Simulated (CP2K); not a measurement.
# GFN2-xTB run of CH5BFN (SMILES CNBF)

What is the vertical electron affinity of CH5BFN at GFN2-xTB? 

The results are computed with CP2K 2026.2.

1 further run of the same task is left out (set aside as unsound or not needed).

## 1. The molecule

CH5BFN has 9 atoms, charge 0, and is taken as a singlet. As SMILES, `CNBF`. The shape is that of a GFN2-xTB optimisation. This is one conformer, not always the lowest.

Bond lengths: C1–N2 1.443 Å, N2–B3 1.380 Å, B3–F4 1.338 Å, C1–H5 1.093 Å, C1–H6 1.088 Å, C1–H7 1.093 Å, N2–H8 1.011 Å, B3–H9 1.170 Å. Some angles: C1–N2–B3 128.2°, N2–B3–F4 117.4°, C1–N2–H8 113.1°, B3–N2–H8 118.7°, N2–C1–H5 110.8°, N2–C1–H6 109.1°, N2–C1–H7 110.9°, N2–B3–H9 123.9°, F4–B3–H9 118.8°, H5–C1–H6 108.8°.

## 2. The energy at GFN2-xTB

The input, gas.inp:

```
&GLOBAL
    PROJECT_NAME gas
    RUN_TYPE ENERGY
    PRINT_LEVEL MEDIUM
&END GLOBAL

&FORCE_EVAL
    METHOD QUICKSTEP
    &DFT
        CHARGE 0
        MULTIPLICITY 1
        &QS
            METHOD XTB
            EPS_DEFAULT 1.0E-10
            &XTB
                GFN_TYPE TBLITE
                &TBLITE
                    METHOD GFN2
                &END TBLITE
                CHECK_ATOMIC_CHARGES F
            &END XTB
        &END QS
        &POISSON
            PERIODIC NONE
            POISSON_SOLVER ANALYTIC
        &END POISSON
        &SCF
            SCF_GUESS ATOMIC
            EPS_SCF 1.0E-06
            MAX_SCF 150
            ADDED_MOS 8
            &DIAGONALIZATION
                ALGORITHM STANDARD
            &END DIAGONALIZATION
            &MIXING
                METHOD DIRECT_P_MIXING
                ALPHA 0.4
            &END MIXING
            &SMEAR ON
                METHOD FERMI_DIRAC
                ELECTRONIC_TEMPERATURE [K] 300
            &END SMEAR
        &END SCF
        &PRINT
            &MOMENTS
                PERIODIC F
                REFERENCE COM
                MAX_MOMENT 1
            &END MOMENTS
            &MO ON
                ENERGIES T
                OCCUPATION_NUMBERS T
                NDIGITS 6
                &EACH
                    QS_SCF 0
                &END EACH
                ADD_LAST NUMERIC
            &END MO
            &HIRSHFELD OFF
            &END HIRSHFELD
        &END PRINT
    &END DFT
    &SUBSYS
        &CELL
            ABC [angstrom] 13.6 15.7 15.4
            PERIODIC NONE
        &END CELL
        &COORD
            SCALED T
            C    0.49837096   0.58200287   0.43991039
            N    0.52947463   0.49789777   0.46586234
            B    0.52560184   0.46167102   0.54744935
            F    0.55892978   0.38192771   0.55572338
            H    0.44017169   0.57842070   0.39106234
            H    0.47037022   0.61576019   0.49640260
            H    0.55982831   0.61807229   0.41267338
            H    0.55701875   0.46321688   0.41622143
            H    0.49511728   0.49653408   0.60893766
        &END COORD
    &END SUBSYS
&END FORCE_EVAL
```

The run is started by

```
$ OMP_NUM_THREADS=1 cp2k.psmp -i gas.inp > gas.out 2>&1
```

Log:

```text
CP2K| version string:                                       CP2K version 2026.2
[...]
 GLOBAL| Method name                                                        CP2K
[...]
 GLOBAL| Run type                                                         ENERGY
[...]
                             - Atoms:                                          9
[...]
                             - Spherical basis functions:                     21
[...]
 Number of electrons:                                                         24
[...]
  *** SCF run converged in    13 steps ***
[...]
  Fermi energy:                                                -0.20573870660585
[...]
 TB_DIPOLE| Moment [Debye]         -0.48812205       2.22744316      -1.70327139
 TB_DIPOLE| Derivative [a.u.]       0.00000000       0.00000000       0.00000000
[...]
 ENERGY| Total FORCE_EVAL ( QS ) energy [hartree]            -13.658517789513793
[...]
```

It took 0.44 s on 1 thread of Arm Neoverse N1, shared host; peak memory 0.14 GiB.

## 3. The doublet anion, same level

The input, calc.inp:

```
&GLOBAL
  PROJECT_NAME calc
  RUN_TYPE ENERGY
  PRINT_LEVEL MEDIUM
&END

&FORCE_EVAL
  METHOD Quickstep
  &DFT
    CHARGE -1
    MULTIPLICITY 2
    SPIN_POLARIZED T
    &QS
      METHOD XTB
      EPS_DEFAULT 1.0E-10
      &XTB
        GFN_TYPE TBLITE
        &TBLITE
          METHOD GFN2
        &END
        CHECK_ATOMIC_CHARGES F
      &END
    &END
    &POISSON
      PERIODIC NONE
      POISSON_SOLVER ANALYTIC
    &END
    &SCF
      SCF_GUESS ATOMIC
      EPS_SCF 1.0E-06
      MAX_SCF 150
      ADDED_MOS 2
      &DIAGONALIZATION
        ALGORITHM STANDARD
      &END
      &MIXING
        METHOD DIRECT_P_MIXING
        ALPHA 0.4
      &END
      &SMEAR ON
        METHOD FERMI_DIRAC
        ELECTRONIC_TEMPERATURE [K] 300
      &END
    &END
    &PRINT
      &MOMENTS
        PERIODIC F
        REFERENCE COM
        MAX_MOMENT 1
      &END
      &MO ON
        ENERGIES T
        OCCUPATION_NUMBERS T
        NDIGITS 6
        &EACH
          QS_SCF 0
        &END
        ADD_LAST NUMERIC
      &END
      &HIRSHFELD OFF
      &END
    &END
  &END
  &SUBSYS
    &CELL
      ABC 13.6 15.7 15.4
      PERIODIC NONE
    &END
    &COORD
      SCALED T
      C    0.49837096   0.58200287   0.43991039
      N    0.52947463   0.49789777   0.46586234
      B    0.52560184   0.46167102   0.54744935
      F    0.55892978   0.38192771   0.55572338
      H    0.44017169   0.57842070   0.39106234
      H    0.47037022   0.61576019   0.49640260
      H    0.55982831   0.61807229   0.41267338
      H    0.55701875   0.46321688   0.41622143
      H    0.49511728   0.49653408   0.60893766
    &END
  &END
&END
```

The run is started by

```
$ OMP_NUM_THREADS=1 cp2k.psmp calc.inp > calc.out
```

Log:

```text
CP2K| version string:                                       CP2K version 2026.2
[...]
 GLOBAL| Method name                                                        CP2K
[...]
 GLOBAL| Run type                                                         ENERGY
[...]
                             - Atoms:                                          9
[...]
                             - Spherical basis functions:                     21
[...]
 Number of electrons:                                                         13
[...]
  *** SCF run converged in    13 steps ***
[...]
  Fermi energy:                                                 0.16522938388131
[...]
 TB_DIPOLE| Moment [Debye]         -0.03224046       1.53975477      -2.58359946
 TB_DIPOLE| Derivative [a.u.]       0.00000000       0.00000000       0.00000000
[...]
 ENERGY| Total FORCE_EVAL ( QS ) energy [hartree]            -13.671593275703769
[...]
```

It took 0.46 s on 1 thread of Arm Neoverse N1, shared host; peak memory 0.14 GiB.

## 4. Results

Level: GFN2-xTB.

| quantity | value |
| --- | --- |
| singlet CH5BFN: total energy | -13.65852 Eh |
| singlet CH5BFN: dipole moment (from atomic charges alone) | 2.85 D |
| singlet CH5BFN: HOMO energy | -10.95 eV |
| singlet CH5BFN: LUMO energy | -4.70 eV |
| singlet CH5BFN: HOMO–LUMO gap | 6.25 eV |
| doublet anion: total energy | -13.67159 Eh |
| doublet anion: HOMO energy (highest over α and β) | 4.04 eV |
| doublet anion: LUMO energy (lowest over α and β) | 4.95 eV |
| vertical electron affinity (to the doublet anion) | 0.356 eV |

**Reading.** A minimal valence basis can't be trusted even for the sign of an electron affinity. xTB total energies overstate such differences by several eV unless an empirical shift is taken off; none is applied here. The dipole (singlet CH5BFN) comes from point charges on the atoms alone, without atomic dipoles, so it is partial. The HOMO (doublet anion) lies at positive energy, 4.04 eV: the electron is unbound at this level or held by a compact basis; values depend on the basis.
